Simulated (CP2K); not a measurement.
# GFN2-xTB run of BeH2 (SMILES [H][Be][H])

What is the energy change on altering one bond length of BeH2 at GFN2-xTB? 

The results are computed with CP2K 2026.2.

2 further runs of the same task are left out: 2 that didn't finish.

## (1) The structure to begin with

The species is BeH2 (3 atoms), meant as a singlet with charge 0. As SMILES, `[H][Be][H]`. The shape comes from GFN2-xTB, which is rough for such elements, and wasn't checked as a minimum.

Bond lengths: Be1–H2 1.279 Å, Be1–H3 1.279 Å. Angles: H2–Be1–H3 179.9°.

## (2) Energy and gradient at GFN2-xTB

job.inp

```
&GLOBAL
  PROJECT job
  RUN_TYPE ENERGY_FORCE
  PRINT_LEVEL MEDIUM
&END

&FORCE_EVAL
  METHOD QUICKSTEP
  &DFT
    &QS
      METHOD XTB
      EPS_DEFAULT 1.0E-10
      &XTB
        GFN_TYPE TBLITE
        &TBLITE
          METHOD GFN2
        &END
        CHECK_ATOMIC_CHARGES F
      &END
    &END
    ! no periodic images
    &POISSON
      PERIODIC NONE
      POISSON_SOLVER ANALYTIC
    &END
    ! self-consistent field
    &SCF
      SCF_GUESS ATOMIC
      EPS_SCF 1.0E-07
      MAX_SCF 150
      ADDED_MOS 2
      &DIAGONALIZATION
        ALGORITHM STANDARD
      &END
      &MIXING
        METHOD DIRECT_P_MIXING
        ALPHA 0.4
      &END
      &SMEAR ON
        METHOD FERMI_DIRAC
        ELECTRONIC_TEMPERATURE [K] 300
      &END
    &END
    &PRINT
      &MOMENTS
        PERIODIC F
        REFERENCE COM
        MAX_MOMENT 1
      &END
      &MO ON
        ENERGIES T
        OCCUPATION_NUMBERS T
        NDIGITS 6
        &EACH
          QS_SCF 0
        &END
        ADD_LAST NUMERIC
      &END
      &HIRSHFELD OFF
      &END
    &END
  &END
  &SUBSYS
    ! box in angstrom
    &CELL
      ABC 10 10 12.6
      PERIODIC NONE
    &END
    &COORD
      Be    -0.000840    -0.000480    -0.000030
      H     -0.018180    -0.022770     1.279120
      H      0.019030     0.023250    -1.279100
    &END
    &TOPOLOGY
      &CENTER_COORDINATES
      &END
    &END
  &END
  ! extra output
  &PRINT
    &FORCES ON
    &END
  &END
&END
```

The run is started by

```sh
$ OMP_NUM_THREADS=1 cp2k.psmp -i job.inp -o job.out
```

Output:

```text
CP2K| version string:                                       CP2K version 2026.2
[...]
 GLOBAL| Method name                                                        CP2K
[...]
 GLOBAL| Run type                                                   ENERGY_FORCE
[...]
                             - Atoms:                                          3
[...]
                             - Spherical basis functions:                      6
[...]
 Number of electrons:                                                          4
[...]
  *** SCF run converged in    10 steps ***
[...]
  Fermi energy:                                                -0.22978612754579
[...]
 TB_DIPOLE| Moment [Debye]         -0.00294329      -0.00167517      -0.00009911
 TB_DIPOLE| Derivative [a.u.]       0.00000000       0.00000000       0.00000000
[...]
 ENERGY| Total FORCE_EVAL ( QS ) energy [hartree]             -1.716811014604507
 FORCES| Atomic forces [hartree/bohr]
 FORCES|   Atom     x               y               z               |f|
 FORCES|      1  3.13018498E-05  1.77739003E-05  5.33481235E-06   3.63892505E-05
 FORCES|      2 -1.52833848E-05 -8.43095599E-06 -2.80838222E-05   3.30660542E-05
 FORCES|      3 -1.60184650E-05 -9.34294429E-06  2.27490099E-05   2.93496044E-05
 FORCES| Sum     2.33781093E-19  1.49077799E-19  1.21972744E-19
 FORCES| Total atomic force                                       3.02911109E-19
[...]
```

Run time: 0.47 s. Hardware: 1 thread of Arm Neoverse N1, shared host; peak memory 0.14 GiB.

## (3) The distorted shape

qs.inp

```
&GLOBAL
    PROJECT_NAME qs
    RUN_TYPE ENERGY_FORCE
    PRINT_LEVEL MEDIUM
&END GLOBAL

&FORCE_EVAL
    METHOD QUICKSTEP
    &DFT
        &QS
            METHOD XTB
            EPS_DEFAULT 1.0E-10
            &XTB
                GFN_TYPE TBLITE
                &TBLITE
                    METHOD GFN2
                &END TBLITE
                CHECK_ATOMIC_CHARGES F
            &END XTB
        &END QS
        &POISSON
            PERIODIC NONE
            POISSON_SOLVER ANALYTIC
        &END POISSON
        &SCF
            SCF_GUESS ATOMIC
            EPS_SCF 1.0E-07
            MAX_SCF 150
            ADDED_MOS 2
            &DIAGONALIZATION
                ALGORITHM STANDARD
            &END DIAGONALIZATION
            &MIXING
                METHOD DIRECT_P_MIXING
                ALPHA 0.4
            &END MIXING
            &SMEAR ON
                METHOD FERMI_DIRAC
                ELECTRONIC_TEMPERATURE [K] 300
            &END SMEAR
        &END SCF
        &PRINT
            &MOMENTS
                PERIODIC F
                REFERENCE COM
                MAX_MOMENT 1
            &END MOMENTS
            &MO ON
                ENERGIES T
                OCCUPATION_NUMBERS T
                NDIGITS 6
                &EACH
                    QS_SCF 0
                &END EACH
                ADD_LAST NUMERIC
            &END MO
            &HIRSHFELD OFF
            &END HIRSHFELD
        &END PRINT
    &END DFT
    &SUBSYS
        &CELL
            ABC 10.1 10.1 13.8
            PERIODIC NONE
        &END CELL
        &COORD
            Be    -0.020710    -0.024210     1.279051
            H     -0.038050    -0.046500     2.558201
            H      0.019030     0.023250    -1.279100
        &END COORD
        &TOPOLOGY
            &CENTER_COORDINATES
            &END CENTER_COORDINATES
        &END TOPOLOGY
    &END SUBSYS
    &PRINT
        &FORCES ON
        &END FORCES
    &END PRINT
&END FORCE_EVAL
```

The run is started by

```sh
$ OMP_NUM_THREADS=1 cp2k.psmp -i qs.inp > qs.out 2>&1
```

Output:

```text
CP2K| version string:                                       CP2K version 2026.2
[...]
 GLOBAL| Method name                                                        CP2K
[...]
 GLOBAL| Run type                                                   ENERGY_FORCE
[...]
                             - Atoms:                                          3
[...]
                             - Spherical basis functions:                      6
[...]
 Number of electrons:                                                          4
[...]
 *** WARNING in qs_mo_occupation.F:743 :: Fermi-Dirac smearing includes ***
 *** the first MO                                                       ***
[...]
  *** SCF run converged in    24 steps ***
[...]
  Fermi energy:                                                -0.25496896075838
[...]
 TB_DIPOLE| Moment [Debye]         -0.03007431      -0.03435478       1.77503627
 TB_DIPOLE| Derivative [a.u.]       0.00000000       0.00000000       0.00000000
[...]
 ENERGY| Total FORCE_EVAL ( QS ) energy [hartree]             -1.619590422339470
 FORCES| Atomic forces [hartree/bohr]
 FORCES|   Atom     x               y               z               |f|
 FORCES|      1  6.68659995E-04  7.82408440E-04 -4.13795023E-02   4.13922998E-02
 FORCES|      2  4.39065697E-06  1.66072228E-05 -1.45340023E-03   1.45350174E-03
 FORCES|      3 -6.73050652E-04 -7.99015663E-04  4.28329026E-02   4.28456411E-02
 FORCES| Sum     3.25260652E-19 -1.08420217E-19 -4.85722573E-17
 FORCES| Total atomic force                                       4.85734674E-17
[...]
```

Run time: 0.47 s. Hardware: 1 thread of Arm Neoverse N1, shared host; peak memory 0.14 GiB.

## (4) What came out

At GFN2-xTB:

| quantity | value |
| --- | --- |
| first shape: total energy | -1.71681 Eh |
| first shape: dipole moment (from atomic charges alone) | 0.00 D |
| first shape: HOMO energy | -11.36 eV |
| first shape: LUMO energy | -5.30 eV |
| first shape: HOMO–LUMO gap | 6.06 eV |
| first shape: largest force on an atom | 0.002 eV/Å |
| distorted shape: total energy | -1.61959 Eh |
| distorted shape: dipole moment (from atomic charges alone) | 1.78 D |
| distorted shape: HOMO energy | -9.98 eV |
| distorted shape: LUMO energy | -6.01 eV |
| distorted shape: HOMO–LUMO gap | 3.97 eV |
| distorted shape: largest force on an atom | 2.203 eV/Å |
| energy change with the Be1–H3 bond stretched from 1.279 to 2.559 Å | 2.646 eV |

In words: One bond (distorted shape) is far stretched, which a spin-restricted single reference describes badly. With the Be1–H3 bond stretched from 1.279 to 2.559 Å the energy rises by 2.65 eV (255 kJ/mol). A restricted reference can't describe the breaking bond well at this length. The dipole (distorted shape) comes from point charges on the atoms alone, without atomic dipoles, so it is partial.
